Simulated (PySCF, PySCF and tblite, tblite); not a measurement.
# C3H4GeN4: a path driven as a shift of bonds, and NMR exchange, part 2 of 2

PySCF and tblite. Atoms count from 0. The steps go on from the part before.

## 9. Shieldings, start: PBE0/pcSseg-1

Job settings and geometry (Å):

```
{"job": {"kind": "nmr", "xc": "PBE0", "basis": "pcSseg-1", "pop": false}, "charge": 0, "multiplicity": 1}
N      3.695931     1.540433     0.182809
C      2.685425     1.004393     0.119972
C      1.471260     0.302287     0.041618
C      1.274393    -1.092170    -0.045684
N     -0.024356    -1.307088    -0.104587
N     -0.583565    -0.114373    -0.056605
Ge    -2.412533     0.132008    -0.039222
N      0.267214     0.875058     0.031714
H      1.994805    -1.883043    -0.070223
H     -2.932959    -1.023856    -0.815186
H     -2.603631     1.466828    -0.663582
H     -2.830786     0.098837     1.392948
```

The log of the run:

```text
coarse grid: 53328 points
cycle   1  E = -2411.6798562336  dE =  9.670e-01  |g| = 9.743e-01  |ddm| = 3.743e+00
cycle   2  E = -2411.4917799902  dE =  1.881e-01  |g| = 1.310e+00  |ddm| = 1.628e+00
cycle   3  E = -2411.7417110141  dE = -2.499e-01  |g| = 4.216e-01  |ddm| = 1.285e+00
cycle   4  E = -2411.7772109306  dE = -3.550e-02  |g| = 9.534e-02  |ddm| = 3.422e-01
cycle   5  E = -2411.7782302831  dE = -1.019e-03  |g| = 4.972e-02  |ddm| = 9.437e-02
cycle   6  E = -2411.7787401338  dE = -5.099e-04  |g| = 6.049e-03  |ddm| = 3.684e-02
cycle   7  E = -2411.7787454890  dE = -5.355e-06  |g| = 2.842e-03  |ddm| = 6.145e-03
final grid: 112120 points
cycle   8  E = -2411.7787485485  dE =  3.054e-06  |g| = 4.689e-03  |ddm| = 5.578e-03
cycle   9  E = -2411.7787386631  dE =  9.885e-06  |g| = 8.058e-03  |ddm| = 9.604e-03
cycle  10  E = -2411.7787532367  dE = -1.457e-05  |g| = 7.943e-04  |ddm| = 6.369e-03
cycle  11  E = -2411.7787533599  dE = -1.232e-07  |g| = 7.120e-05  |ddm| = 5.284e-04
cycle  12  E = -2411.7787533607  dE = -7.713e-10  |g| = 2.529e-05  |ddm| = 5.662e-05
converged SCF energy = -2411.7787533607

GIAO shielding tensors (ppm)
atom      isotropic    diamagn.    paramagn.     s11        s22        s33       span
  0 N      -61.511     340.298    -401.809   -231.986   -183.882    231.334    463.320
  1 C       69.495     257.863    -188.368    -45.155    -38.825    292.465    337.620
  2 C       57.011     252.921    -195.910    -27.934     70.496    128.470    156.403
  3 C       38.936     249.865    -210.929    -45.568     33.215    129.161    174.729
  4 N     -112.632     323.345    -435.977   -349.767   -157.690    169.561    519.327
  5 N      -12.332     334.086    -346.418   -119.622    -12.614     95.239    214.861
  6 Ge    1464.707    2755.621   -1290.914   1372.283   1420.867   1600.971    228.688
  7 N     -126.980     323.261    -450.241   -393.581   -163.221    175.863    569.443
  8 H       23.560      30.131      -6.571     21.545     23.101     26.033      4.488
  9 H       26.411      28.059      -1.648     19.125     22.449     37.660     18.535
 10 H       26.427      28.228      -1.800     19.047     22.666     37.569     18.522
 11 H       26.618      28.156      -1.537     20.475     21.753     37.627     17.151
```

Wall time 20 s (1 thread of Arm Neoverse V2, shared host); peak memory 0.88 GiB.

Key values: HOMO -8.27 eV, LUMO -1.29 eV; dipole 5.17 D.

## 10. Shieldings, saddle of leg 1: PBE0/pcSseg-1

Job settings and geometry (Å):

```
{"job": {"kind": "nmr", "xc": "PBE0", "basis": "pcSseg-1", "pop": false}, "charge": 0, "multiplicity": 1}
N      3.991761     1.051790     0.175002
C      2.887111     0.778325     0.044809
C      1.537420     0.409576    -0.086791
C      0.926751    -0.780806     0.329143
N     -0.338462    -0.688620    -0.051446
N     -0.491965     0.511445    -0.651480
Ge    -2.297170    -0.181747    -0.022606
N      0.601047     1.179406    -0.668890
H      1.334310    -1.633886     0.831133
H     -2.690024    -0.797308    -1.320797
H     -2.848612     1.198226     0.239156
H     -2.612167    -1.046401     1.182765
```

The log of the run:

```text
coarse grid: 53328 points
cycle   1  E = -2411.6377619852  dE =  1.008e+00  |g| = 9.670e-01  |ddm| = 3.772e+00
cycle   2  E = -2411.4680606356  dE =  1.697e-01  |g| = 1.269e+00  |ddm| = 1.604e+00
cycle   3  E = -2411.6959611640  dE = -2.279e-01  |g| = 4.207e-01  |ddm| = 1.261e+00
cycle   4  E = -2411.7315086490  dE = -3.555e-02  |g| = 8.875e-02  |ddm| = 3.241e-01
cycle   5  E = -2411.7322869496  dE = -7.783e-04  |g| = 4.836e-02  |ddm| = 9.590e-02
cycle   6  E = -2411.7327827814  dE = -4.958e-04  |g| = 6.143e-03  |ddm| = 3.858e-02
cycle   7  E = -2411.7327889821  dE = -6.201e-06  |g| = 1.711e-03  |ddm| = 5.570e-03
final grid: 112120 points
cycle   8  E = -2411.7328195172  dE =  1.505e-06  |g| = 3.186e-03  |ddm| = 3.990e-03
cycle   9  E = -2411.7328125202  dE =  6.997e-06  |g| = 6.570e-03  |ddm| = 7.388e-03
cycle  10  E = -2411.7328215947  dE = -9.074e-06  |g| = 4.477e-04  |ddm| = 5.125e-03
cycle  11  E = -2411.7328216371  dE = -4.248e-08  |g| = 6.196e-05  |ddm| = 3.695e-04
cycle  12  E = -2411.7328216379  dE = -7.522e-10  |g| = 1.448e-05  |ddm| = 5.347e-05
converged SCF energy = -2411.7328216379

GIAO shielding tensors (ppm)
atom      isotropic    diamagn.    paramagn.     s11        s22        s33       span
  0 N      -63.898     339.759    -403.657   -237.442   -184.303    230.051    467.494
  1 C       69.971     257.414    -187.442    -43.453    -38.790    292.158    335.611
  2 C       58.002     255.810    -197.808    -26.660     68.436    132.230    158.890
  3 C       43.320     248.383    -205.062    -34.061     26.922    137.099    171.159
  4 N      -56.632     331.046    -387.679   -187.364   -147.286    164.753    352.117
  5 N      -78.749     329.954    -408.703   -223.819   -147.654    135.227    359.046
  6 Ge    1464.861    2752.792   -1287.931   1350.908   1421.683   1621.993    271.085
  7 N     -131.697     322.570    -454.267   -420.684   -161.267    186.859    607.543
  8 H       23.626      30.877      -7.251     21.288     23.647     25.944      4.655
  9 H       25.647      27.729      -2.082     19.875     21.184     35.880     16.005
 10 H       25.672      27.103      -1.431     17.841     22.433     36.742     18.900
 11 H       25.606      27.187      -1.581     17.865     22.409     36.544     18.679
```

It took 20 s on 1 thread of Arm Neoverse V2, shared host; peak memory 0.78 GiB.

Key values: HOMO -8.35 eV, LUMO -1.36 eV; dipole 5.39 D.

## 11. Shieldings, end: PBE0/pcSseg-1

Job settings and geometry (Å):

```
{"job": {"kind": "nmr", "xc": "PBE0", "basis": "pcSseg-1", "pop": false}, "charge": 0, "multiplicity": 1}
N      4.141464     0.397722     0.052967
C      2.999940     0.460713    -0.019674
C      1.597682     0.505822    -0.098312
C      0.684711    -0.505510     0.158088
N     -0.520065     0.050744    -0.060510
N     -0.345428     1.331380    -0.429947
Ge    -2.288961    -0.494388     0.031235
N      0.889942     1.608321    -0.455447
H      0.810545    -1.524639     0.463681
H     -2.416158    -1.660796    -0.894144
H     -3.004631     0.728306    -0.395652
H     -2.527370    -0.906246     1.447813
```

The log of the run:

```text
coarse grid: 53328 points
cycle   1  E = -2411.6750522577  dE =  9.463e-01  |g| = 9.630e-01  |ddm| = 3.754e+00
cycle   2  E = -2411.5029343274  dE =  1.721e-01  |g| = 1.268e+00  |ddm| = 1.671e+00
cycle   3  E = -2411.7341120399  dE = -2.312e-01  |g| = 4.229e-01  |ddm| = 1.295e+00
cycle   4  E = -2411.7700480845  dE = -3.594e-02  |g| = 8.948e-02  |ddm| = 3.251e-01
cycle   5  E = -2411.7708249229  dE = -7.768e-04  |g| = 4.606e-02  |ddm| = 8.935e-02
cycle   6  E = -2411.7712696972  dE = -4.448e-04  |g| = 7.651e-03  |ddm| = 3.873e-02
cycle   7  E = -2411.7712808162  dE = -1.112e-05  |g| = 1.400e-03  |ddm| = 7.744e-03
cycle   8  E = -2411.7712810384  dE = -2.222e-07  |g| = 9.894e-04  |ddm| = 2.090e-03
final grid: 112120 points
cycle   9  E = -2411.7713179115  dE =  5.589e-07  |g| = 1.877e-03  |ddm| = 2.410e-03
cycle  10  E = -2411.7713157002  dE =  2.211e-06  |g| = 3.660e-03  |ddm| = 4.452e-03
cycle  11  E = -2411.7713186888  dE = -2.989e-06  |g| = 1.964e-04  |ddm| = 2.973e-03
cycle  12  E = -2411.7713186970  dE = -8.196e-09  |g| = 3.600e-05  |ddm| = 1.581e-04
cycle  13  E = -2411.7713186973  dE = -2.842e-10  |g| = 3.963e-06  |ddm| = 2.636e-05
converged SCF energy = -2411.7713186973

GIAO shielding tensors (ppm)
atom      isotropic    diamagn.    paramagn.     s11        s22        s33       span
  0 N      -60.563     339.904    -400.466   -232.440   -178.492    229.244    461.683
  1 C       69.616     257.833    -188.217    -43.882    -38.971    291.701    335.583
  2 C       59.016     255.092    -196.076    -16.884     74.357    119.575    136.459
  3 C       44.784     249.797    -205.013    -42.893     32.569    144.677    187.570
  4 N        5.334     333.169    -327.834   -140.842     24.943    131.902    272.744
  5 N     -152.547     318.481    -471.028   -412.191   -142.181     96.730    508.922
  6 Ge    1471.493    2755.576   -1284.084   1373.813   1432.706   1607.959    234.146
  7 N     -137.579     324.708    -462.286   -407.308   -185.439    180.010    587.317
  8 H       23.605      31.811      -8.206     21.199     22.315     27.300      6.101
  9 H       26.526      28.155      -1.628     19.736     22.169     37.675     17.939
 10 H       26.058      27.937      -1.879     18.509     22.252     37.412     18.903
 11 H       26.535      28.162      -1.627     19.784     22.127     37.694     17.910
```

Run time: 21 s. Hardware: 1 thread of Arm Neoverse V2, shared host; peak memory 0.79 GiB.

Key values: HOMO -8.08 eV, LUMO -1.12 eV; dipole 7.49 D.

## 12. The path in numbers

Job settings and geometry (Å):

```
{"job": {"smiles": "N#Cc1cn[n]([GeH3])n1", "charge": 0, "mult": 1, "motion": "shift", "what": "1,2-shift in an azole", "atoms": [6, 5, 4], "drives": [{"terms": [["d", [6, 5], 1], ["d", [6, 4], -1]], "neg": true, "n": 14}], "study": "path", "level": {"kind": "nmr", "xc": "PBE0", "basis": "pcSseg-1"}, "fields": [600, 800, 900], "first": 2, "seed": 429, "refine": {"xc": "PBE0", "basis": "def2-SVP"}, "kind": "path"}, "charge": 0, "multiplicity": 1}
N      3.695931     1.540433     0.182809
C      2.685425     1.004393     0.119972
C      1.471260     0.302287     0.041618
C      1.274393    -1.092170    -0.045684
N     -0.024356    -1.307088    -0.104587
N     -0.583565    -0.114373    -0.056605
Ge    -2.412533     0.132008    -0.039222
N      0.267214     0.875058     0.031714
H      1.994805    -1.883043    -0.070223
H     -2.932959    -1.023856    -0.815186
H     -2.603631     1.466828    -0.663582
H     -2.830786     0.098837     1.392948
```

The log of the run:

```text
stationary points (kcal/mol above the start)
  n  kind          group   xTB      DFT    lowest mode
  0  minimum      C1       0.00     0.00       7.7
  1  saddle       C1      14.90    28.78    -220.2
  2  minimum      Cs       5.05     4.61      37.0

GFN2-xTB energies: T/K, barrier G, reaction G (kcal/mol), k forward, k back (1/s)
 150.00    14.63     5.06    1.5e-09     0.0707
 200.00    14.84     5.15   0.000254        215
 250.00    15.06     5.24       0.36   2.72e+04
 298.15    15.27     5.32       39.7   6.28e+05
 350.00    15.51     5.40    1.5e+03   7.11e+06
 400.00    15.75     5.48   2.07e+04    4.1e+07
 500.00    16.24     5.63   8.34e+05   4.85e+08

PBE0/pcSseg-1 + D3(BJ) energies: T/K, barrier G, reaction G (kcal/mol), k forward, k back (1/s)
 150.00    28.51     4.62   8.92e-30   9.54e-23
 200.00    28.72     4.71   1.72e-19   4.79e-14
 250.00    28.94     4.79   2.64e-13   8.17e-09
 298.15    29.15     4.87   2.65e-09   1.99e-05
 350.00    29.39     4.96   3.23e-06    0.00808
 400.00    29.63     5.04    0.00054      0.612
 500.00    30.12     5.19      0.714        266
```

Barriers by level (kcal/mol; entropies in cal/(mol K)). Zero-point and thermal terms come from xTB in every row. ΔG‡ leaves symmetry out; the rate counts one path; effective ΔG‡, where given, is the barrier that would give that rate by Eyring's equation alone:

```tsv
level	ΔE‡	with zero-point	ΔH‡	ΔS‡	ΔG‡ (298 K)	ΔE of reaction	k at 298 K (1/s)	effective ΔG‡
GFN2-xTB	14.90	14.15	13.58	-5.7	15.27	5.05	40	15.27
PBE0/pcSseg-1 + D3(BJ)	28.78	28.03	27.47	-5.7	29.15	4.61	2.7e-09	29.15
```

Sites that the driver pairs across this motion, and where their lines would merge (no couplings; faster rotations or exchange between molecules can average them sooner):

```tsv
nucleus	sites: shielding (ppm)	proton frequency (MHz)	spread (Hz)	coalescence (K)	lines at 298 K
$^{15}$N	N5: -12.3; N5 (end): -152.5	900	12796	not given	–
$^{15}$N	N4: -112.6; N4 (end): 5.3	900	10765	not given	–
$^{13}$C	C3: 38.9; C3 (end): 44.8	900	1324	not given	–
$^{15}$N	N7: -127.0; N7 (end): -137.6	900	967	not given	–
$^{13}$C	C2: 57.0; C2 (end): 59.0	900	454	not given	–
$^{1}$H	H9, H10, H11: 26.49; H9, H10, H11 (end): 26.37	900	101	not given	–
$^{15}$N	N0: -61.5; N0 (end): -60.6	900	87	not given	–
$^{1}$H	H8: 23.56; H8 (end): 23.61	900	41	not given	–
```

A dash: the driver gave no coalescence for this row (it judged the minor form too scarce).

Rows that set an atom against itself at the end compare its shielding in the two forms.

## 13. What came out

What follows sums up all 2 parts.

| quantity | value |
| --- | --- |
| barrier (PBE0/pcSseg-1 + D3(BJ)) | ΔE‡ 28.8, ΔG‡(298 K) 29.1 kcal/mol |
| barrier (GFN2-xTB) | ΔE‡ 14.9 kcal/mol |
| rate at 298 K | 2.7e-09 s⁻¹ |
| end of the path | 4.6 kcal/mol from the start |
| stages that failed or stayed incomplete | 2 |

The barrier is 28.8 kcal/mol at the DFT level (xTB: 14.9); with thermal terms and the count of paths the DFT value gives a rate of 2.7e-09 s⁻¹ at 298 K. An error of 1.4 kcal/mol changes that rate tenfold. The DFT refinement failed, so xTB geometries stand.
